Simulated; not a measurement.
# RbFeF3: the cost of one run

Program: an electronic-structure code. Level of theory: DFT PBE, scalar-relativistic, plane waves, PAW. These are calculated values, not measurements.

## (1) The system as given

It takes space group Pm-3m (No. 221, cubic). The conventional cell has a = 4.221 Å, b = 4.221 Å, c = 4.221 Å, α = 90.00°, β = 90.00°, γ = 90.00°. Rb (site symmetry m-3m) is surrounded by 12 F at 2.98 Å. Around Fe (site symmetry m-3m) lie 6 F at 2.11 Å. F (site symmetry 4/mmm) is surrounded by 2 Fe at 2.11 Å and 4 Rb at 2.98 Å.

As a file:

```xyz
5
Lattice="4.2207 0.0000 0.0000 0.0000 4.2207 0.0000 0.0000 0.0000 4.2207" Properties=species:S:1:pos:R:3 pbc="T T T"
Rb    0.0000    0.0000    0.0000
Fe    2.1103    2.1103    2.1103
F     0.0000    2.1103    2.1103
F     2.1103    0.0000    2.1103
F     2.1103    2.1103    0.0000
```

The moments start at Fe 4.00 μB.

## (2) First run, at the start cell

Input file input.yaml:

```yaml
crystal:
  lattice:
    - [4.220695, 0.0, 0.0]
    - [0.0, 4.220695, 0.0]
    - [0.0, 0.0, 4.220695]
  atoms:
    - { symbol: Rb, position: [0.0, 0.0, 0.0] }
    - { symbol: Fe, position: [0.5, 0.5, 0.5], spin: 4.0 }
    - { symbol: F, position: [0.0, 0.5, 0.5] }
    - { symbol: F, position: [0.5, 0.0, 0.5] }
    - { symbol: F, position: [0.5, 0.5, 0.0] }
basis:
  ecutwfc: 420
  ecutrho_ratio: 4
kpoints:
  mp_grid: { grid: [8, 8, 8] }
hamiltonian:
  xc: pbe
scf:
  occupations: { method: gaussian, width: 0.05 }
output:
  forces: true
  stress: true
  eigenvalues: true
  populations: true
magnetization:
  spin_polarized: true
```

On the command line:

```
> dft run input.yaml --threads 2 --pin off --max-ram 5120MiB --backend cpu --events-out ev --progress --plain --runs-dir out
```

Q: Estimate wall time and peak memory on 2 threads of Arm Neoverse V2, shared host.

About 49 s, with a peak of 0.89 GiB.
